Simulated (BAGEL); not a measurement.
# SiHOF3 (sif3oh) at HF/3-21G (density fitting with qzvpp-jkfit)

What is the electronic atomisation energy of SiHOF3 (sif3oh) at HF/3-21G (density fitting with qzvpp-jkfit)? 

The calculation is run with BAGEL 1.2.2.

17 further runs of the same task are left out: 17 set aside as unsound or not needed.

### Step 1. The structure to begin with

SiHOF3: 6 atoms, total charge 0, spin state singlet. As SMILES, `O[Si](F)(F)F`. The coordinates come from a PBE0-D4/def2-TZVP relaxation.

Bond lengths: O1–Si2 1.604 Å, Si2–F3 1.572 Å, Si2–F4 1.572 Å, Si2–F5 1.565 Å, O1–H6 0.958 Å. Angles: O1–Si2–F3 112.4°, O1–Si2–F4 112.4°, O1–Si2–F5 107.6°, F3–Si2–F4 106.8°, F3–Si2–F5 108.8°, F4–Si2–F5 108.8°, Si2–O1–H6 120.4°.

### Step 2. A single-point energy at HF/3-21G (density fitting with qzvpp-jkfit)

The input, calc.json:

```json
{ "bagel": [

{
  "title": "molecule",
  "basis": "3-21g",
  "df_basis": "qzvpp-jkfit",
  "angstrom": "true",
  "geometry": [
    { "atom": "O", "xyz": [      -0.219800,       0.531700,       1.122400 ] },
    { "atom": "Si", "xyz": [       0.217900,      -0.093400,      -0.288700 ] },
    { "atom": "F", "xyz": [      -0.639100,       0.464300,      -1.482900 ] },
    { "atom": "F", "xyz": [       0.075600,      -1.658700,      -0.320700 ] },
    { "atom": "F", "xyz": [       1.718500,       0.281100,      -0.527400 ] },
    { "atom": "H", "xyz": [      -1.111000,       0.410900,       1.451000 ] }
  ]
},

{
  "title": "hf"
},

{
  "title": "print",
  "file": "orbitals.molden",
  "orbitals": "true"
}

]}
```

Command:

```console
$ BAGEL_NUM_THREADS=1 BAGEL calc.json > calc.out
```

What it wrote:

```text
* using 1 threads per process

  ===============================================================
  ===============================================================

  *** Geometry ***

  { "atom" : "O", "xyz" : [     -0.415362,      1.004767,      2.121029 ] },
  { "atom" : "Si", "xyz" : [      0.411771,     -0.176500,     -0.545564 ] },
  { "atom" : "F", "xyz" : [     -1.207724,      0.877400,     -2.802275 ] },
  { "atom" : "F", "xyz" : [      0.142863,     -3.134489,     -0.606035 ] },
  { "atom" : "F", "xyz" : [      3.247494,      0.531202,     -0.996642 ] },
  { "atom" : "H", "xyz" : [     -2.099486,      0.776488,      2.741993 ] },

  Number of auxiliary basis functions:      454

  Since a DF basis is specified, we compute 2- and 3-index integrals:
    o Being stored without compression. Storage requirement is 0.009 GB

  Number of basis functions:       51
  Number of electrons      :       50

    * METHOD: MOLECULE                             0.10

  *** RHF ***

  === Nuclear Repulsion ===
   271.0402966062

      * DIIS with orbital gradients will be used.

  === RHF iteration (3-21g) ===
      0       -659.15694492          0.03409026           0.03
      1       -659.33208733          0.01778548           0.03
      2       -659.38542352          0.00079023           0.03
      3       -659.38569000          0.00016263           0.03
      4       -659.38569993          0.00007874           0.03
      5       -659.38570157          0.00001307           0.03
      6       -659.38570166          0.00000243           0.03
      7       -659.38570166          0.00000052           0.03
      8       -659.38570166          0.00000022           0.03
      9       -659.38570166          0.00000007           0.02
     10       -659.38570166          0.00000001           0.02
     11       -659.38570166          0.00000001           0.02
    * SCF iteration converged.

    * Permanent dipole moment:
           (    0.945909,     0.027914,    -0.531916) a.u.

    * METHOD: HF                                   0.39

    * METHOD: PRINT                                0.00

  ===============================================================
```

Wall time 0.8 s (1 thread of Intel Xeon 6975P-C (Granite Rapids), shared host).

### Step 3. The F atom at the same level

The input, hf.json:

```json
{ "bagel": [

{
  "title": "molecule",
  "basis": "3-21g",
  "df_basis": "qzvpp-jkfit",
  "angstrom": true,
  "geometry": [
    { "atom": "F", "xyz": [    0.000000,    0.000000,    0.000000 ] }
  ]
},
{
  "title": "uhf",
  "nopen": 1
},
{
  "title": "print",
  "file": "orbitals.molden",
  "orbitals": true
}

]}
```

Command:

```console
$ BAGEL_NUM_THREADS=1 BAGEL hf.json > hf.out
```

What it wrote:

```text
* using 1 threads per process

  ===============================================================
  ===============================================================

  *** Geometry ***

  { "atom" : "F", "xyz" : [      0.000000,      0.000000,      0.000000 ] },

  Number of auxiliary basis functions:       77

  Since a DF basis is specified, we compute 2- and 3-index integrals:
    o Being stored without compression. Storage requirement is 0.000 GB

  Number of basis functions:        9
  Number of electrons      :        9

    * METHOD: MOLECULE                             0.01

  *** Open-shell HF ***

  === Nuclear Repulsion ===
     0.0000000000

      * DIIS with orbital gradients will be used.

  === UHF iteration (3-21g) ===
      0        -98.84150506          0.03468383           0.00
      1        -98.84464283          0.00897264           0.00
      2        -98.84490361          0.00300503           0.00
      3        -98.84493157          0.00056524           0.00
      4        -98.84493717          0.00008060           0.00
      5        -98.84493742          0.00000198           0.00
      6        -98.84493742          0.00000069           0.00
      7        -98.84493742          0.00000015           0.00
      8        -98.84493742          0.00000000           0.00
    * SCF iteration converged.

    * S^2 (UHF) is 0.7503

    * Permanent dipole moment:
           (    0.000000,     0.000000,    -0.000000) a.u.

    * METHOD: UHF                                  0.02

    * METHOD: PRINT                                0.00

  ===============================================================
```

It took 0.36 s on 1 thread of Intel Xeon 6975P-C (Granite Rapids), shared host.

### Step 4. The H atom at the same level

The input, calc.json:

```json
{ "bagel": [

{
  "title": "molecule",
  "basis": "3-21g",
  "df_basis": "qzvpp-jkfit",
  "angstrom": "true",
  "geometry": [
    { "atom": "H", "xyz": [       0.000000,       0.000000,       0.000000 ] }
  ]
},

{
  "title": "uhf",
  "nopen": 1
},

{
  "title": "print",
  "file": "orbitals.molden",
  "orbitals": "true"
}

]}
```

Run the same way, it converges to -0.49620 Eh (log not shown).

### Step 5. The O atom at the same level

The input, calc.json:

```json
{ "bagel": [

{
  "title": "molecule",
  "basis": "3-21g",
  "df_basis": "qzvpp-jkfit",
  "angstrom": true,
  "geometry": [
    { "atom": "O", "xyz": [       0.000000,       0.000000,       0.000000 ] }
  ]
},

{
  "title": "uhf",
  "nopen": 2
},

{
  "title": "print",
  "file": "orbitals.molden",
  "orbitals": true
}

]}
```

Run the same way, it converges to -74.39351 Eh (log not shown).

### Step 6. The Si atom at the same level

The input, input.json:

```json
{ "bagel": [

{
  "title": "molecule",
  "basis": "3-21g",
  "df_basis": "qzvpp-jkfit",
  "angstrom": true,
  "geometry": [
    { "atom": "Si", "xyz": [       0.000000,       0.000000,       0.000000 ] }
  ]
},

{
  "title": "uhf",
  "charge": 0,
  "nopen": 2
},

{
  "title": "print",
  "file": "orbitals.molden",
  "orbitals": true
}

]}
```

Command:

```console
$ BAGEL_NUM_THREADS=1 BAGEL input.json > input.out
```

What it wrote:

```text
* using 1 threads per process

  ===============================================================
  ===============================================================

  *** Geometry ***

  { "atom" : "Si", "xyz" : [      0.000000,      0.000000,      0.000000 ] },

  Number of auxiliary basis functions:      128

  Since a DF basis is specified, we compute 2- and 3-index integrals:
    o Being stored without compression. Storage requirement is 0.000 GB

  Number of basis functions:       13
  Number of electrons      :       14

    * METHOD: MOLECULE                             0.01

  *** Open-shell HF ***

  === Nuclear Repulsion ===
     0.0000000000

      * DIIS with orbital gradients will be used.

  === UHF iteration (3-21g) ===
      0       -287.33483025          0.01128522           0.00
      1       -287.34347179          0.00383121           0.00
      2       -287.34424454          0.00124602           0.00
      3       -287.34438490          0.00016976           0.00
      4       -287.34439140          0.00001586           0.00
      5       -287.34439170          0.00000335           0.00
      6       -287.34439171          0.00000039           0.00
      7       -287.34439171          0.00000003           0.00
      8       -287.34439171          0.00000000           0.00
    * SCF iteration converged.

    * S^2 (UHF) is 2.0000

    * Permanent dipole moment:
           (    0.000000,    -0.000000,    -0.000000) a.u.

    * METHOD: UHF                                  0.02

    * METHOD: PRINT                                0.00

  ===============================================================
```

It took 0.34 s on 1 thread of Intel Xeon 6975P-C (Granite Rapids), shared host.

### Step 7. What came out

At HF/3-21G (density fitting with qzvpp-jkfit):

| quantity | value |
| --- | --- |
| molecule: total energy | -659.38570 Eh |
| molecule: dipole moment | 2.76 D |
| molecule: HOMO energy | -15.29 eV |
| molecule: LUMO energy | 4.80 eV |
| molecule: HOMO–LUMO gap | 20.09 eV |
| F atom: total energy | -98.84494 Eh |
| F atom: dipole moment | 0.00 D |
| F atom: ⟨S²⟩ | 0.750 |
| H atom: total energy | -0.49620 Eh |
| H atom: dipole moment | 0.00 D |
| H atom: ⟨S²⟩ | 0.750 |
| O atom: total energy | -74.39351 Eh |
| O atom: dipole moment | 0.00 D |
| O atom: ⟨S²⟩ | 2.001 |
| Si atom: total energy | -287.34439 Eh |
| Si atom: dipole moment | 0.00 D |
| Si atom: ⟨S²⟩ | 2.000 |
| electronic atomisation energy | 16.784 eV |

Taking the molecule apart into free atoms costs 16.78 eV (1619 kJ/mol), before zero-point energy and without spin-orbit coupling. Hartree–Fock lacks the correlation of the bonding pairs, which as a rule makes this value much too low; in minimal bases other errors can mask that. The basis has no polarisation functions, which makes bonds too weak.
